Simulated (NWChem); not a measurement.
**[TaO2F2]− (SMILES [O]=[Ta-](=[O])([F])[F]) at 3 levels**

We compute a comparison of 3 runs (HF/def2-SVP, PBE0/def2-SVP, B3LYP/def2-SVP) of [TaO2F2]−. 

The results are computed with NWChem 7.3.0.

### 1 The system as given

[TaO2F2]− has 5 atoms, charge -1, and is taken as a singlet. SMILES: `[O]=[Ta-](=[O])([F])[F]`. Geometry: a GFN2-xTB relaxation, a rough one for these elements and not checked as a minimum.

Bond lengths: Ta1–O2 1.736 Å, Ta1–O3 1.736 Å, Ta1–F4 1.986 Å, Ta1–F5 1.986 Å. Angles: O2–Ta1–O3 114.1°, O2–Ta1–F4 109.2°, O2–Ta1–F5 109.3°, O3–Ta1–F4 109.2°, O3–Ta1–F5 109.2°, F4–Ta1–F5 105.5°.

### 2 Energy and forces at HF/def2-SVP (core potential) (run 1)

Contents of f2o2ta.xyz:

```xyz
5

Ta     0.084500    -0.000600     0.059200
O      0.024420    -0.016350     1.793840
O      1.692500     0.009110    -0.594380
F     -0.904400     1.584980    -0.614400
F     -0.897010    -1.577130    -0.644260
```

Contents of run.py:

```python
from ase.io import read
from ase.calculators.nwchem import NWChem

atoms = read('f2o2ta.xyz')

calc = NWChem(
    label='f2o2ta',
    theory='scf',
    memory='2200 mb',
    basis='def2-SVP',
    basispar='spherical bse',
    charge=-1,
    scf={'nopen': '0', 'rhf': None, 'thresh': '1e-08', 'maxiter': '80'},
    **{'ecp bse': {'Ta library': 'def2-SVP'}},
)
atoms.calc = calc

forces = atoms.get_forces()
print(f"energy = {atoms.get_potential_energy():.6f} eV")
print("forces (eV/A):")
for s, f in zip(atoms.symbols, forces):
    print(f"{s:2s} {f[0]:10.5f} {f[1]:10.5f} {f[2]:10.5f}")
print("dipole (e A):", atoms.get_dipole_moment().round(4))
```

Run with:

```console
$ export ASE_NWCHEM_COMMAND="nwchem PREFIX.nwi > PREFIX.nwo"
$ python run.py
```

What it wrote:

```text
energy = -11020.398124 eV
forces (eV/A):
Ta   -2.36994    0.02160   -1.66057
O     0.38340   -0.00890    0.84795
O     0.92621    0.00123    0.06988
F     0.53474   -0.81561    0.36458
F     0.52564    0.80172    0.37816
dipole (e A): [-0.35    0.0006 -0.2441]
```

The calculator wrote f2o2ta.nwi:

```
title "f2o2ta"

permanent_dir f2o2ta

scratch_dir f2o2ta

start f2o2ta

geometry units angstrom nocenter noautosym noautoz
  Ta 8.4500000000000006e-02 -5.9999999999999995e-04 5.9200000000000003e-02
  O  2.4420000000000001e-02 -1.6350000000000000e-02 1.7938400000000001e+00
  O  1.6924999999999999e+00 9.1100000000000000e-03 -5.9438000000000002e-01
  F  -9.0439999999999998e-01 1.5849800000000001e+00 -6.1439999999999995e-01
  F  -8.9700999999999997e-01 -1.5771299999999999e+00 -6.4426000000000005e-01
end

charge -1

memory 2200 mb

basis spherical bse noprint
   * library def2-SVP
end

scf
  nopen 0
  rhf
  thresh 1e-08
  maxiter 80
end
ecp bse
  Ta library def2-SVP
end

task scf gradient
```

f2o2ta.nwo:

```text
Northwest Computational Chemistry Package (NWChem) 7.3.0
             --------------------------------------------------------

           Job information
           ---------------

    nwchem branch   = 7.3.0
    use scalapack   = T
    input           = f2o2ta.nwi
    prefix          = f2o2ta.
    data base       = f2o2ta/f2o2ta.db
    status          = startup
    nproc           =        1

           Memory information
           ------------------

    heap     =     72089598 doubles =      550.0 Mbytes
    stack    =     72089595 doubles =      550.0 Mbytes
    global   =    144179200 doubles =     1100.0 Mbytes (distinct from heap & stack)
    total    =    288358393 doubles =     2200.0 Mbytes
    verify   = yes
    hardfail = no

[... 122 lines left out ...]
 Total energy =    -408.535823
[... 1 line left out ...]
 2-e energy   =     389.704795
[... 8 lines left out ...]
 Convergence threshold     :          1.000E-08
[... 14 lines left out ...]
       Final RHF  results
[... 3 lines left out ...]
      One-electron energy =   -992.165033276057
[... 1 line left out ...]
 Nuclear repulsion energy =    201.111042857336
[... 42 lines left out ...]
                       ROHF Final Molecular Orbital Analysis
[... 256 lines left out ...]
    atom               coordinates                        gradient
                 x          y          z           x          y          z
   1 Ta      0.159682  -0.001134   0.111872    0.046088  -0.000420   0.032293
   2 O       0.046147  -0.030897   3.389866   -0.007456   0.000173  -0.016490
   3 O       3.198361   0.017215  -1.123215   -0.018012  -0.000024  -0.001359
   4 F      -1.709068   2.995178  -1.161048   -0.010399   0.015861  -0.007090
   5 F      -1.695103  -2.980344  -1.217475   -0.010222  -0.015591  -0.007354

                 ----------------------------------------
                 |  Time  |  1-e(secs)   |  2-e(secs)   |
                 ----------------------------------------
                 |  CPU   |       0.05   |       3.16   |
                 ----------------------------------------
                 |  WALL  |       0.05   |       3.16   |
                 ----------------------------------------

 Task  times  cpu:       18.8s     wall:       18.8s
 Total times  cpu:       18.8s     wall:       18.8s
```

Wall time 20 s (1 thread of Intel Xeon Platinum 8488C (Sapphire Rapids), shared host); peak memory 0.11 GiB.

### 3 Energy and gradient at PBE0/def2-SVP (core potential) (run 2)

Contents of f2o2ta.nw:

```
START f2o2ta
memory stack 880 mb heap 220 mb global 1100 mb
charge -1

GEOMETRY units angstrom noautosym nocenter noautoz
   Ta    0.084500   -0.000600    0.059200
   O     0.024420   -0.016350    1.793840
   O     1.692500    0.009110   -0.594380
   F    -0.904400    1.584980   -0.614400
   F    -0.897010   -1.577130   -0.644260
END

BASIS spherical bse
   * library def2-SVP
END

ECP bse
   Ta library def2-SVP
END

DFT
   xc pbe0
   grid xfine
   convergence energy 1e-08
   maxiter 100
   mulliken
   print low
END

TASK dft gradient
```

Run with:

```console
$ nwchem f2o2ta.nw > f2o2ta.out
```

What it wrote:

```text
[...]
 d= 0,ls=0.0,diis     1   -406.4495970111 -6.08D+02  5.04D-02  2.81D+00     6.7
[...]
 d= 0,ls=0.0,diis    11   -406.8483077470 -7.12D-09  6.32D-07  3.41D-09    41.8
         Total DFT energy =     -406.848307746970
      One electron energy =     -992.992660881248
           Coulomb energy =      429.825513266579
    Exchange-Corr. energy =      -44.792202989638
 Nuclear repulsion energy =      201.111042857337
[...]
      Total Density - Mulliken Population Analysis
     ---------------------------------------------
    Atom       Charge   Shell Charges
 -----------   ------   -------------------------------------------------------
    1 Ta  13    12.09   0.04 -0.33  1.85  0.48  0.33 -0.01  5.57  0.56  0.32  2.52  0.53  0.23
    2 O    8     8.49   1.99  1.09  0.78  2.78  1.85  0.01
    3 O    8     8.49   1.99  1.09  0.78  2.78  1.85  0.01
    4 F    9     9.46   1.99  1.11  0.84  3.32  2.19  0.00
    5 F    9     9.46   1.99  1.11  0.84  3.32  2.19  0.00
[...]
                         DFT ENERGY GRADIENTS
    atom               coordinates                        gradient
                 x          y          z           x          y          z
   1 Ta      0.159682  -0.001134   0.111872    0.067111  -0.000489   0.046967
   2 O       0.046147  -0.030897   3.389866   -0.009741   0.000314  -0.033233
   3 O       3.198361   0.017215  -1.123215   -0.034518  -0.000096   0.002263
   4 F      -1.709068   2.995178  -1.161048   -0.011509   0.014302  -0.007881
   5 F      -1.695103  -2.980344  -1.217475   -0.011344  -0.014031  -0.008116
 Task  times  cpu:       48.3s     wall:       48.3s
 Total times  cpu:       48.4s     wall:       48.4s
```

It took 49 s on 1 thread of Intel Xeon Platinum 8488C (Sapphire Rapids), shared host; peak memory 0.15 GiB.

### 4 Energy and forces at B3LYP/def2-SVP (core potential) (run 3)

Contents of f2o2ta.nw:

```
start f2o2ta
memory stack 880 mb heap 220 mb global 1100 mb
charge -1

geometry noautosym nocenter noautoz
 Ta     0.084500    -0.000600     0.059200
 O      0.024420    -0.016350     1.793840
 O      1.692500     0.009110    -0.594380
 F     -0.904400     1.584980    -0.614400
 F     -0.897010    -1.577130    -0.644260
end

basis spherical bse
 * library def2-SVP
end

ecp bse
 Ta library def2-SVP
end

dft
 xc b3lyp
 grid xfine
 convergence energy 1e-08
 maxiter 100
 mulliken
end

task dft gradient
```

Run with:

```console
$ nwchem f2o2ta.nw > f2o2ta.out
```

What it wrote:

```text
[...]
          Wavefunction type:  closed shell.
          No. of atoms     :     5
          No. of electrons :    48
[...]
          Charge           :    -1
          Spin multiplicity:     1
[...]
          AO basis - number of functions:    88
[...]
              XC Information
              --------------
                         B3LYP Method XC Potential
                     Hartree-Fock (Exact) Exchange  0.200
                        Slater Exchange Functional  0.800 local
                    Becke 1988 Exchange Functional  0.720 non-local
              Lee-Yang-Parr Correlation Functional  0.810
                  VWN I RPA Correlation Functional  0.190 local
[...]
 d= 0,ls=0.0,diis     1   -406.8305701996 -6.08D+02  5.26D-02  2.80D+00     3.4
[...]
 d= 0,ls=0.0,diis    12   -407.2325785193 -6.34D-10  4.13D-07  4.54D-09    35.2
         Total DFT energy =     -407.232578519301
      One electron energy =     -993.094986764187
           Coulomb energy =      429.944059897931
    Exchange-Corr. energy =      -45.192694510382
 Nuclear repulsion energy =      201.111042857337
[...]
      Total Density - Mulliken Population Analysis
     ---------------------------------------------
    Atom       Charge   Shell Charges
 -----------   ------   -------------------------------------------------------
    1 Ta  13    12.16   0.04 -0.33  1.86  0.47  0.33 -0.00  5.58  0.55  0.35  2.52  0.58  0.22
    2 O    8     8.47   1.99  1.10  0.76  2.80  1.81  0.01
    3 O    8     8.47   1.99  1.10  0.76  2.80  1.81  0.01
    4 F    9     9.44   1.99  1.12  0.83  3.33  2.17  0.00
    5 F    9     9.44   1.99  1.12  0.83  3.33  2.17  0.00
[...]
  wavefunction    = closed shell
                         DFT ENERGY GRADIENTS
    atom               coordinates                        gradient
                 x          y          z           x          y          z
   1 Ta      0.159682  -0.001134   0.111872    0.072777  -0.000512   0.050917
   2 O       0.046147  -0.030897   3.389866   -0.008978   0.000420  -0.044812
   3 O       3.198361   0.017215  -1.123215   -0.045133  -0.000164   0.006968
   4 F      -1.709068   2.995178  -1.161048   -0.009410   0.011075  -0.006450
   5 F      -1.695103  -2.980344  -1.217475   -0.009257  -0.010819  -0.006622
[...]
```

Run time: 42 s. Hardware: 1 thread of Intel Xeon Platinum 8488C (Sapphire Rapids), shared host; peak memory 0.15 GiB.

### 5 Overview of the runs

```tsv
run	level	iteration cap	module	energy (Eh)	HOMO energy (eV)	LUMO energy (eV)	HOMO–LUMO gap (eV)	wall time
1	HF/def2-SVP (core potential)	80	scf	-404.992164	-6.84	6.51	13.35	20 s
2	PBE0/def2-SVP (core potential)	100	dft	-406.848308	–	–	–	49 s
3	B3LYP/def2-SVP (core potential)	100	dft	-407.232579	-2.36	3.89	6.24	42 s
```

### 6 What came out

| quantity | value |
| --- | --- |
| run 3: total energy | -407.23258 Eh |
| run 3: HOMO energy | -2.36 eV |
| run 3: LUMO energy | 3.89 eV |
| run 3: HOMO–LUMO gap (to an unbound level, set by the basis) | 6.24 eV |
| run 3: largest force on an atom | 4.567 eV/Å |

**Reading.** Totals of different functionals can't be ranked against each other. All runs together took 1.9 min, the longest 49 s.
